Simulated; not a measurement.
# Y2Ta2F: a trial structure relaxed, part 2 of 3

Where does this trial cell of Y2Ta2F go when cell and atoms are let free?

DFT PBE, scalar-relativistic, plane waves, PAW. The steps go on from the part before.

### 4 Rough relaxation on the coarse mesh

File input.yaml:

```yaml
crystal:
  lattice:
    - [4.49305675, 0.0, 0.0]
    - [0.0, 4.49305675, 0.0]
    - [0.0, 0.0, 5.42052619]
  atoms:
    - { symbol: "Y", position: [0.0, 0.5, 0.5] }
    - { symbol: "Y", position: [0.5, 0.0, 0.5] }
    - { symbol: Ta, position: [0.0, 0.0, 0.70703445] }
    - { symbol: Ta, position: [0.0, 0.0, 0.29296555] }
    - { symbol: F, position: [0.0, 0.0, 0.0] }
basis:
  ecutwfc: 420
kpoints:
  mp_grid: { grid: [4, 4, 4] }
hamiltonian:
  xc: pbe
scf:
  occupations: { method: gaussian, width: 0.1 }
  lower_state_search: "off"
output:
  forces: true
  stress: true
  eigenvalues: true
relax:
  adjacent_minimum: "off"
  f_tol: 0.04
  max_steps: 70
  cell: { stress_tol: 0.4 }
```

Launch:

```console
> dft run input.yaml --threads 1 --pin off --max-ram 2560MiB --backend cpu --events-out ev --progress --plain --runs-dir out
```

Log:

```text
Warning: RAYON_NUM_THREADS=1 ignored (pool sized by the plan → 1); use --threads N
Engine: dft, x86_64-unknown-linux-gnu
Pseudopotentials: kind: paw
Pseudopotential: Y, paw, valence charge 11, recommended cutoff 420 eV (normal), Y.paw
Pseudopotential: Ta, paw, valence charge 13, recommended cutoff 420 eV (normal), Ta.paw
Pseudopotential: F, paw, valence charge 7, recommended cutoff 420 eV (normal), F.paw
Functional definition: PBE
  parameter kappa = 0.804
  parameter beta = 0.06672455060314922
  exchange = pbe_x(kappa = kappa, mu = beta*pi^2/3)
  correlation = pbe_c(beta = beta)
Crystal: 5 atoms, lattice volume = 109.427 Å³
Basis set: ecut = 420 eV, 2147 PW (Γ), exchange–correlation on 64×64×80 points (8 copies of the dense FFT grid, shifted against one another)
Bands: 33, of which v1, the nominal top of the filled ones, is band 28 counted from 1 (27 counted from 0)
Symmetry: 16 space group operations
Space group: P4/mmm (ITA 123), of the structure as read, at distance tolerance 4.8e-5 Å
k-points: 18 of 64
Non-local potential: Y, projectors of the file, l = 0: 3, l = 1: 2, l = 2: 2, l = 3: 1
Non-local potential: Ta, projectors of the file, l = 0: 3, l = 1: 2, l = 2: 2, l = 3: 1
Non-local potential: F, projectors of the file, l = 0: 2, l = 1: 2, l = 2: 1
PAW form: soft (Blöchl's): semilocal exchange-correlation on the pseudo side does not see the compensation charge
PAW one-centre angular grid: Y, 590 points (default); XC on 64 Gauss nodes
PAW one-centre angular grid: Ta, 590 points (default); XC on 64 Gauss nodes
PAW one-centre angular grid: F, 110 points (default); XC on 64 Gauss nodes
Initial density: superposition of atomic densities (neutral atoms: chi_scale 0, normalization atom), corrected by the library's trained network
Initial wavefunctions: pseudopotential atomic-orbital guess
Functional: x = pbe(κ = 0.804, μ = 0.2195149727645171), c = pbe(β = 0.06672455060314922)
SCF iter   1: F=—  HF=-28350.670276 eV  |F-HF|=—  |Δ(HF+E_count)|=         —  Δρ=2.98e-2  dr2=8.64e-1  ethr=1.77e-3  ⟨swp⟩=6.7  Hψ=2644  notcnv=0
preconditioner: auto → LDOS  [metal: Δε(μ)=0.033 eV  Ē_g=6.444 eV  σ=0.100 eV  W_gap=0.18  n_scr=28 (ndim 8)  ℏωp=16.3 eV  f_vac=0.060  D(μ)=3.60/eV (n_scr^D=28)  β→1.0]
SCF iter   2: F=—  HF=-28350.464088 eV  |F-HF|=—  |Δ(HF+E_count)|=   2.06e-1  Δρ=9.44e-3  dr2=9.58e-2  ethr=1.57e-3  ⟨swp⟩=3.3  Hψ=1280  notcnv=0  defer=11
SCF iter   3: F=—  HF=-28350.444739 eV  |F-HF|=—  |Δ(HF+E_count)|=   1.93e-2  Δρ=2.75e-3  dr2=1.15e-2  ethr=1.74e-4  ⟨swp⟩=2.0  Hψ=1129  notcnv=0  defer=11
SCF iter   4: F=—  HF=-28350.442755 eV  |F-HF|=—  |Δ(HF+E_count)|=   1.98e-3  Δρ=9.59e-4  dr2=9.08e-4  ethr=2.09e-5  ⟨swp⟩=2.0  Hψ=999  notcnv=0  defer=11
SCF iter   5: F=—  HF=-28350.442661 eV  |F-HF|=—  |Δ(HF+E_count)|=   9.38e-5  Δρ=2.79e-4  dr2=9.41e-5  ethr=1.65e-6  ⟨swp⟩=2.0  Hψ=996  notcnv=0  defer=11
SCF iter   6: F=—  HF=-28350.443283 eV  |F-HF|=—  |Δ(HF+E_count)|=   6.22e-4  Δρ=1.27e-4  dr2=2.27e-5  ethr=1.71e-7  ⟨swp⟩=2.2  Hψ=1009  notcnv=0  defer=10
SCF iter   7: F=—  HF=-28350.443287 eV  |F-HF|=—  |Δ(HF+E_count)|=   4.05e-6  Δρ=5.38e-5  dr2=2.58e-6  ethr=4.12e-8  ⟨swp⟩=2.0  Hψ=892  notcnv=0  defer=10
SCF iter   8: F=—  HF=-28350.443287 eV  |F-HF|=—  |Δ(HF+E_count)|=   5.38e-7  Δρ=1.56e-5  dr2=1.77e-7  ethr=4.69e-9  ⟨swp⟩=2.0  Hψ=932  notcnv=0  defer=10
SCF iter   9: F=-28350.443287 eV  HF=-28350.443287 eV  |F-HF|=1.38e-8  |Δ(HF+E_count)|=   7.60e-8  Δρ=4.06e-6  dr2=9.85e-9  ethr=1.82e-10  ⟨swp⟩=9.2  Hψ=2458  notcnv=0
SCF 1 converged in 9 iterations: F = -28350.443287 eV  dr2 = 9.85e-9
relax step   1: F+E_penalty+E_count = -28350.44328723 eV  Δ(F+E_penalty+E_count) = +0.000e0 eV  max|allowed force component| = 1.355e1 eV/Å  Δτ_max = 0.0000 Å  P = +72.311 GPa  Ω = 109.427 Å³  (9 SCF iters, dr2 threshold 1.00e-7 eV, accepted)
Crystal: 5 atoms, lattice volume = 120.479 Å³
Basis set: ecut = 420 eV, 2379 PW (Γ), exchange–correlation on 64×64×80 points (8 copies of the dense FFT grid, shifted against one another)
Initial density: handed on by an earlier stage of this run
Initial wavefunctions: those handed on with the density
iter 1 solved again at ethr=1.91e-3 eV; its pass at ethr=3.10e-3 eV (dr2=1.05e0 eV) is discarded
SCF iter   1: F=—  HF=-28356.309605 eV  |F-HF|=—  |Δ(HF+E_count)|=         —  Δρ=1.52e-2  dr2=1.06e0  ethr=1.91e-3  ⟨swp⟩=1.0  Hψ=3205  notcnv=0
preconditioner: auto → LDOS  [metal: Δε(μ)=0.042 eV  Ē_g=6.037 eV  σ=0.100 eV  W_gap=0.23  n_scr=28 (ndim 8)  ℏωp=15.5 eV  f_vac=0.128  D(μ)=5.27/eV (n_scr^D=40)  β→1.0]
SCF iter   2: F=—  HF=-28356.034440 eV  |F-HF|=—  |Δ(HF+E_count)|=   2.75e-1  Δρ=8.62e-3  dr2=9.26e-2  ethr=1.91e-3  ⟨swp⟩=2.9  Hψ=1156  notcnv=0
SCF iter   3: F=—  HF=-28356.024712 eV  |F-HF|=—  |Δ(HF+E_count)|=   9.73e-3  Δρ=3.87e-3  dr2=3.41e-2  ethr=1.68e-4  ⟨swp⟩=2.1  Hψ=1213  notcnv=0  defer=5
SCF iter   4: F=—  HF=-28356.018471 eV  |F-HF|=—  |Δ(HF+E_count)|=   6.24e-3  Δρ=1.23e-3  dr2=4.76e-3  ethr=6.19e-5  ⟨swp⟩=2.2  Hψ=921  notcnv=0  defer=5
SCF iter   5: F=—  HF=-28356.017641 eV  |F-HF|=—  |Δ(HF+E_count)|=   8.31e-4  Δρ=3.29e-4  dr2=3.53e-4  ethr=8.66e-6  ⟨swp⟩=2.2  Hψ=956  notcnv=0  defer=5
SCF iter   6: F=—  HF=-28356.018201 eV  |F-HF|=—  |Δ(HF+E_count)|=   5.61e-4  Δρ=8.63e-5  dr2=1.35e-5  ethr=6.42e-7  ⟨swp⟩=2.3  Hψ=889  notcnv=0  defer=5
SCF iter   7: F=—  HF=-28356.018204 eV  |F-HF|=—  |Δ(HF+E_count)|=   2.54e-6  Δρ=1.87e-5  dr2=5.84e-7  ethr=2.45e-8  ⟨swp⟩=2.0  Hψ=993  notcnv=0  defer=5
SCF iter   8: F=-28356.018204 eV  HF=-28356.018204 eV  |F-HF|=1.52e-8  |Δ(HF+E_count)|=   2.63e-7  Δρ=6.17e-6  dr2=2.29e-8  ethr=9.09e-10  ⟨swp⟩=8.2  Hψ=2539  notcnv=0
SCF 2 converged in 8 iterations: F = -28356.018204 eV  dr2 = 2.29e-8
relax step   2: F+E_penalty+E_count = -28356.01820406 eV  Δ(F+E_penalty+E_count) = -5.575e0 eV  max|allowed force component| = 3.383e0 eV/Å  Δτ_max = 0.0526 Å  P = +46.668 GPa  Ω = 120.479 Å³  energy of the carried Pulay correction = -8.340e-3 eV  (8 SCF iters, dr2 threshold 5.00e-7 eV, accepted)
Crystal: 5 atoms, lattice volume = 134.900 Å³
Basis set: ecut = 420 eV, 2611 PW (Γ), exchange–correlation on 64×64×80 points (8 copies of the dense FFT grid, shifted against one another)
SCF iter   1: F=—  HF=-28360.140260 eV  |F-HF|=—  |Δ(HF+E_count)|=         —  Δρ=1.96e-2  dr2=2.33e0  ethr=3.10e-3  ⟨swp⟩=7.8  Hψ=2530  notcnv=0
preconditioner: auto → LDOS  [metal: Δε(μ)=0.017 eV  Ē_g=5.580 eV  σ=0.100 eV  W_gap=0.10  n_scr=28 (ndim 8)  ℏωp=14.7 eV  f_vac=0.165  D(μ)=6.42/eV (n_scr^D=56)  β→1.0]
SCF iter   2: F=—  HF=-28359.618445 eV  |F-HF|=—  |Δ(HF+E_count)|=   5.22e-1  Δρ=1.65e-2  dr2=3.07e-1  ethr=3.10e-3  ⟨swp⟩=3.0  Hψ=1280  notcnv=0  defer=6
SCF iter   3: F=—  HF=-28359.588810 eV  |F-HF|=—  |Δ(HF+E_count)|=   2.96e-2  Δρ=6.33e-3  dr2=1.46e-1  ethr=5.58e-4  ⟨swp⟩=2.3  Hψ=1111  notcnv=0  defer=6
SCF iter   4: F=—  HF=-28359.559355 eV  |F-HF|=—  |Δ(HF+E_count)|=   2.95e-2  Δρ=1.73e-3  dr2=3.31e-3  ethr=2.65e-4  ⟨swp⟩=2.0  Hψ=1072  notcnv=0  defer=6
SCF iter   5: F=—  HF=-28359.560219 eV  |F-HF|=—  |Δ(HF+E_count)|=   8.65e-4  Δρ=9.59e-4  dr2=1.07e-3  ethr=6.02e-6  ⟨swp⟩=2.1  Hψ=834  notcnv=0  defer=6
SCF iter   6: F=—  HF=-28359.560346 eV  |F-HF|=—  |Δ(HF+E_count)|=   1.26e-4  Δρ=5.51e-4  dr2=2.66e-4  ethr=1.94e-6  ⟨swp⟩=1.7  Hψ=623  notcnv=0  defer=6
SCF iter   7: F=—  HF=-28359.561511 eV  |F-HF|=—  |Δ(HF+E_count)|=   1.17e-3  Δρ=2.53e-4  dr2=4.78e-5  ethr=4.84e-7  ⟨swp⟩=2.0  Hψ=904  notcnv=0  defer=6
SCF iter   8: F=—  HF=-28359.561526 eV  |F-HF|=—  |Δ(HF+E_count)|=   1.47e-5  Δρ=1.28e-4  dr2=1.32e-5  ethr=8.70e-8  ⟨swp⟩=2.2  Hψ=761  notcnv=0  defer=6
SCF iter   9: F=—  HF=-28359.561529 eV  |F-HF|=—  |Δ(HF+E_count)|=   2.55e-6  Δρ=6.44e-5  dr2=1.76e-6  ethr=2.40e-8  ⟨swp⟩=2.0  Hψ=914  notcnv=0  defer=6
SCF iter  10: F=-28359.561532 eV  HF=-28359.561531 eV  |F-HF|=5.84e-7  |Δ(HF+E_count)|=   2.67e-6  Δρ=2.52e-5  dr2=2.16e-7  ethr=9.09e-10  ⟨swp⟩=7.6  Hψ=2625  notcnv=0
SCF 3 converged in 10 iterations: F = -28359.561532 eV  dr2 = 2.16e-7
relax step   3: F+E_penalty+E_count = -28359.56153196 eV  Δ(F+E_penalty+E_count) = -3.543e0 eV  max|allowed force component| = 1.211e0 eV/Å  Δτ_max = 0.0019 Å  P = +29.262 GPa  Ω = 134.900 Å³  energy of the carried Pulay correction = -1.809e-2 eV  (10 SCF iters, dr2 threshold 5.00e-7 eV, accepted)
[... from here on, the SCF cycles and remarks between the steps are left out ...]
relax step   4: F+E_penalty+E_count = -28361.67410875 eV  Δ(F+E_penalty+E_count) = -2.113e0 eV  max|allowed force component| = 7.362e-1 eV/Å  Δτ_max = 0.0107 Å  P = +18.573 GPa  Ω = 147.705 Å³  energy of the carried Pulay correction = -2.585e-2 eV  (7 SCF iters, dr2 threshold 5.00e-7 eV, accepted)
relax step   5: F+E_penalty+E_count = -28363.07421909 eV  Δ(F+E_penalty+E_count) = -1.400e0 eV  max|allowed force component| = 3.165e-1 eV/Å  Δτ_max = 0.0012 Å  P = +9.121 GPa  Ω = 163.483 Å³  energy of the carried Pulay correction = -3.443e-2 eV  (9 SCF iters, dr2 threshold 5.00e-7 eV, accepted)
relax step   6: F+E_penalty+E_count = -28363.63133167 eV  Δ(F+E_penalty+E_count) = -5.571e-1 eV  max|allowed force component| = 1.802e-1 eV/Å  Δτ_max = 0.0109 Å  P = +0.429 GPa  Ω = 184.043 Å³  energy of the carried Pulay correction = -4.428e-2 eV  (10 SCF iters, dr2 threshold 5.00e-7 eV, accepted)
relax step   7: F+E_penalty+E_count = -28363.63354608 eV  Δ(F+E_penalty+E_count) = -2.214e-3 eV  max|allowed force component| = 1.113e-1 eV/Å  Δτ_max = 0.0019 Å  P = +0.020 GPa  Ω = 185.063 Å³  energy of the carried Pulay correction = -4.473e-2 eV  (7 SCF iters, dr2 threshold 5.00e-7 eV, accepted)
relax step   8: F+E_penalty+E_count = -28363.63416258 eV  Δ(F+E_penalty+E_count) = -6.165e-4 eV  max|allowed force component| = 3.383e-2 eV/Å  Δτ_max = 0.0035 Å  P = +0.018 GPa  Ω = 185.024 Å³  energy of the carried Pulay correction = -4.471e-2 eV  (6 SCF iters, dr2 threshold 5.00e-7 eV, accepted)
relax step   9: F+E_penalty+E_count = -28364.41130837 eV  Δ(F+E_penalty+E_count) = -7.771e-1 eV  max|allowed force component| = 3.288e-2 eV/Å  Δτ_max = 0.0000 Å  P = +4.279 GPa  Ω = 185.024 Å³  stress off target by 5.16e0 GPa  SCF on the basis re-selected at this cell (its energy is not comparable with the rows above)  (9 SCF iters)
relax step  10: F+E_penalty+E_count = -28364.64233650 eV  Δ(F+E_penalty+E_count) = -2.310e-1 eV  max|allowed force component| = 1.812e-1 eV/Å  Δτ_max = 0.0107 Å  P = +0.509 GPa  Ω = 202.450 Å³  energy of the carried Pulay correction = -1.221e-2 eV  (9 SCF iters, dr2 threshold 5.00e-7 eV, accepted)
relax step  11: F+E_penalty+E_count = -28364.64408056 eV  Δ(F+E_penalty+E_count) = -1.744e-3 eV  max|allowed force component| = 5.029e-2 eV/Å  Δτ_max = 0.0106 Å  P = -0.132 GPa  Ω = 206.545 Å³  energy of the carried Pulay correction = -1.647e-2 eV  (8 SCF iters, dr2 threshold 5.00e-7 eV, accepted)
relax step  12: F+E_penalty+E_count = -28364.64575337 eV  Δ(F+E_penalty+E_count) = -1.673e-3 eV  max|allowed force component| = 1.001e-2 eV/Å  Δτ_max = 0.0027 Å  P = -0.005 GPa  Ω = 205.592 Å³  energy of the carried Pulay correction = -1.545e-2 eV  (7 SCF iters, dr2 threshold 1.58e-7 eV, accepted)
Basis set: ecut = 420 eV, 4027 PW (Γ), exchange–correlation on 80×80×96 points (8 copies of the dense FFT grid, shifted against one another)
iter 1 solved again at ethr=4.10e-7 eV; its pass at ethr=3.10e-3 eV (dr2=2.25e-4 eV) is discarded
SCF iter   1: F=—  HF=-28364.657286 eV  |F-HF|=—  |Δ(HF+E_count)|=         —  Δρ=6.10e-4  dr2=1.16e-4  ethr=4.10e-7  ⟨swp⟩=4.2  Hψ=4087  notcnv=0
preconditioner: auto → LDOS  [metal: Δε(μ)=0.019 eV  Ē_g=3.758 eV  σ=0.100 eV  W_gap=0.11  n_scr=36 (ndim 8)  ℏωp=11.9 eV  f_vac=0.220  D(μ)=8.12/eV (n_scr^D=64)  β→1.0]
SCF iter   2: F=—  HF=-28364.664865 eV  |F-HF|=—  |Δ(HF+E_count)|=   7.58e-3  Δρ=2.87e-4  dr2=9.22e-5  ethr=2.11e-7  ⟨swp⟩=2.1  Hψ=916  notcnv=0
SCF iter   3: F=—  HF=-28364.664365 eV  |F-HF|=—  |Δ(HF+E_count)|=   5.01e-4  Δρ=3.51e-5  dr2=1.25e-6  ethr=1.68e-7  ⟨swp⟩=2.0  Hψ=848  notcnv=0
SCF iter   4: F=—  HF=-28364.664269 eV  |F-HF|=—  |Δ(HF+E_count)|=   9.58e-5  Δρ=1.18e-5  dr2=7.15e-7  ethr=2.27e-9  ⟨swp⟩=2.0  Hψ=1020  notcnv=0
SCF iter   5: F=—  HF=-28364.664269 eV  |F-HF|=—  |Δ(HF+E_count)|=   9.26e-9  Δρ=4.55e-6  dr2=5.64e-8  ethr=1.30e-9  ⟨swp⟩=2.1  Hψ=706  notcnv=0
SCF iter   6: F=—  HF=-28364.664269 eV  |F-HF|=—  |Δ(HF+E_count)|=   2.57e-9  Δρ=1.85e-6  dr2=1.76e-8  ethr=1.02e-10  ⟨swp⟩=2.0  Hψ=773  notcnv=0
SCF iter   7: F=-28364.664269 eV  HF=-28364.664269 eV  |F-HF|=3.09e-10  |Δ(HF+E_count)|=  6.73e-10  Δρ=5.66e-7  dr2=1.25e-9  ethr=5.82e-12  ⟨swp⟩=4.6  Hψ=2637  notcnv=0
SCF 13 converged in 7 iterations: F = -28364.664269 eV  dr2 = 1.25e-9
relax step  13: F+E_penalty+E_count = -28364.66426887 eV  Δ(F+E_penalty+E_count) = -1.852e-2 eV  max|allowed force component| = 1.218e-2 eV/Å  Δτ_max = 0.0000 Å  P = +0.046 GPa  Ω = 205.592 Å³  stress off target by 6.00e-2 GPa  SCF on the basis re-selected at this cell (its energy is not comparable with the rows above)  (7 SCF iters)
basis re-selected at this cell: Δ(F+E_penalty+E_count) = -1.852e-2 eV, ΔP = +0.051 GPa vs the last step (what re-selecting the basis moved, of the pressure what is left beyond the Pulay correction that the steps carried, after the strain that the cell walked since its last selection, with what the two solves' SCF thresholds leave and, on support functions, any second-order correction that the steps lacked; it is no measure of the basis error at this ecutwfc). The dense FFT grid was sized anew with the basis: this SCF ran on 40×40×48 points, the steps before it on 36×36×45, so part of this shift can come from that change (see relax.cell in the input reference). This SCF's stress stands 6.00e-2 GPa from its target on what of the cell is left free (relax.cell.stress_tol is 4.00e-1 GPa) and its largest allowed force component is 1.22e-2 eV/Å (relax.f_tol is 4.00e-2 eV/Å): within both
SCF converged after 7 iterations
Free energy (F): -28364.664269 eV
Harris-Foulkes:  -28364.664269 eV  (|F-HF|=3.09e-10)
Internal energy: -28364.623697 eV  (E = F + TS)
E sigma→0 (E₀):  -28364.643983 eV
Entropy (-TS):   -0.040572 eV (-8.114 meV/atom)
Fermi energy:    4.891685 eV
--- Per-component energies (eV) ---
  E_band       = -962.057157
  E_kinetic    = 1540.072847
  E_local      = -6231.410537  (includes V_loc(G=0)·N_el)
  E_nonlocal   = 204.921091
  E_hartree    = 2409.225532
  E_xc         = -855.650106
  E_vxc        = -898.076294  (∫ρ·V_xc dr)
  E_paw        = -22643.302677  (= ΣΔE_a)
  E_vpaw       = -396.019907  (= ΣTr[D̂ρ^β])
  E_aug_tail   = 0.002426  (compensation charges beyond the density's cutoff)
  E_ewald      = -2788.482274
  E_smearing   = -0.040572  (= −TS)
  E_closure    = 0.000000  (closes the sum)
  Σ components = -28364.664269   (vs F -28364.664269, Δ=0.00e0)
--- Forces (eV/Å), atoms counted from 1 ---
  atom   1  Y      0.00000000     0.00000000     0.00000000
  atom   2  Y     -0.00000000     0.00000000     0.00000000
  atom   3  Ta     0.00000000     0.00000000    -0.01217589
  atom   4  Ta     0.00000000     0.00000000     0.01217589
  atom   5  F      0.00000000     0.00000000     0.00000000
  max |Σ_I F_I| component: 7.57e-29 eV/Å
--- Stress (GPa, compression-positive) ---
        0.059988       0.000000       0.000000
        0.000000       0.059988       0.000000
        0.000000       0.000000       0.017723
  P = ⅓ Tr σ = 0.0459 GPa (0.459 kbar)
--- Band table (eV; the first three rows and the last of 18) ---
  k-point 0: bands = ["-62.9090", "-62.8484", "-37.5177", "-37.5006", "-29.8701", "-29.4483", "-29.4483", "-29.3521", "-29.3521", "-29.0830", "-20.2903", "-17.6749", "-17.6474", "-17.6253", "-17.6253", "-17.3089", "-17.3089", "-3.0662", "-1.6668", "-1.6668", "0.8695", "3.6044", "3.8737", "3.9437", "4.0275", "4.8055", "4.8055", "5.0386", "5.6971", "5.9567", "5.9567", "6.0722", "6.6432"]
  k-point 1: bands = ["-62.9089", "-62.8484", "-37.5177", "-37.5006", "-29.8407", "-29.4479", "-29.4479", "-29.3526", "-29.3526", "-29.1200", "-20.2700", "-17.6748", "-17.6474", "-17.6253", "-17.6253", "-17.3089", "-17.3089", "-3.2631", "-1.6536", "-1.6536", "1.0337", "3.6133", "3.7437", "3.9866", "4.1650", "4.6406", "4.6406", "5.1054", "5.6195", "5.9290", "5.9290", "6.0398", "7.1151"]
  k-point 2: bands = ["-62.9088", "-62.8485", "-37.5177", "-37.5006", "-29.8080", "-29.4474", "-29.4474", "-29.3531", "-29.3531", "-29.1601", "-20.2497", "-17.6748", "-17.6474", "-17.6253", "-17.6253", "-17.3089", "-17.3089", "-3.4426", "-1.6402", "-1.6402", "1.1893", "3.5147", "3.6223", "4.0330", "4.4093", "4.4963", "4.4963", "5.1870", "5.5408", "5.9018", "5.9018", "6.0079", "7.5864"]
  k-point 17: bands = ["-62.9088", "-62.8485", "-37.5106", "-37.5106", "-29.8130", "-29.4374", "-29.4374", "-29.3545", "-29.3545", "-29.1600", "-20.2495", "-17.6916", "-17.6495", "-17.6495", "-17.5382", "-17.4237", "-17.2673", "-3.4077", "-1.6608", "-1.6608", "2.8659", "2.8659", "3.1187", "3.5840", "4.3047", "4.4018", "4.5190", "5.1387", "5.1387", "5.6428", "5.7447", "6.6580", "6.6580"]
--- Relaxed structure (11 steps of the walk, 11 accepted, 2 SCFs on fresh bases) ---
  F+E_penalty+E_count = -28364.66426887 eV   max|allowed force component| = 1.218e-2 eV/Å   (the final SCF, on the basis selected at the relaxed cell)
  cell:  # Å, volume = 205.5917 Å³
    - [5.471159370746168, 2.3745060658127816e-33, 0.0]
    - [2.5554208136842318e-33, 5.471159370746168, 0.0]
    - [0.0, 0.0, 6.868262617314398]
  atoms:
    - { symbol: Y, position: [3.787906175221446e-35, 0.5000000000000001, 0.5000000000000001] }
    - { symbol: Y, position: [0.5000000000000001, -4.374363966301709e-36, 0.5000000000000001] }
    - { symbol: Ta, position: [6.400385171746708e-36, -5.379002580571954e-36, 0.6927534017499682] }
    - { symbol: Ta, position: [-1.2017989423207844e-35, -5.379002580571954e-36, 0.30724659825003187] }
    - { symbol: F, position: [1.1067768733877232e-35, -9.209187297477272e-37, 7.200643782790792e-20] }
```

It took 2.6 min on 1 thread of Intel Xeon at 2.50GHz (Skylake/Cascade Lake), shared host; peak memory 0.51 GiB.

Step by step:

| step | energy from step 1 (eV/cell) | largest force component (eV/Å) | pressure (GPa) | volume (Å³) |
| --- | --- | --- | --- | --- |
| 1 | 0.0000 | 13.5462 | 72.31 | 109.43 |
| 2 | -5.5749 | 3.3829 | 46.67 | 120.48 |
| 3 | -9.1182 | 1.2106 | 29.26 | 134.90 |
| 4 | -11.2308 | 0.7362 | 18.57 | 147.71 |
| 5 | -12.6309 | 0.3165 | 9.12 | 163.48 |
| 6 | -13.1880 | 0.1802 | 0.43 | 184.04 |
| 7 | -13.1903 | 0.1113 | 0.02 | 185.06 |
| 8 | -13.1909 | 0.0338 | 0.02 | 185.02 |
| 9 | -13.9680 | 0.0329 | 4.28 | 185.02 |
| 10 | -14.1991 | 0.1812 | 0.51 | 202.45 |
| 11 | -14.2008 | 0.0503 | -0.13 | 206.54 |
| 12 | -14.2025 | 0.0100 | 0.00 | 205.59 |
| 13 | -14.2210 | 0.0122 | 0.05 | 205.59 |

Step 1 is the start. Steps 9, 13 each repeat the geometry before them on a plane-wave basis chosen anew, so the energy can jump there without any move.

|  | before | after | change |
| --- | --- | --- | --- |
| a (Å) | 4.493 | 5.471 | +21.8 % |
| b (Å) | 4.493 | 5.471 | +21.8 % |
| c (Å) | 5.421 | 6.868 | +26.7 % |
| volume (Å³/atom) | 21.89 | 41.12 | +87.9 % |
| shortest distance (Å) | 1.588 | 2.110 | +32.9 % |
| space group (0.01 Å) | P4/mmm | P4/mmm | same |

The run keeps the 16 symmetry operations of the start, so it could not have lowered the symmetry.

(Part 2 of 3 ends here.)
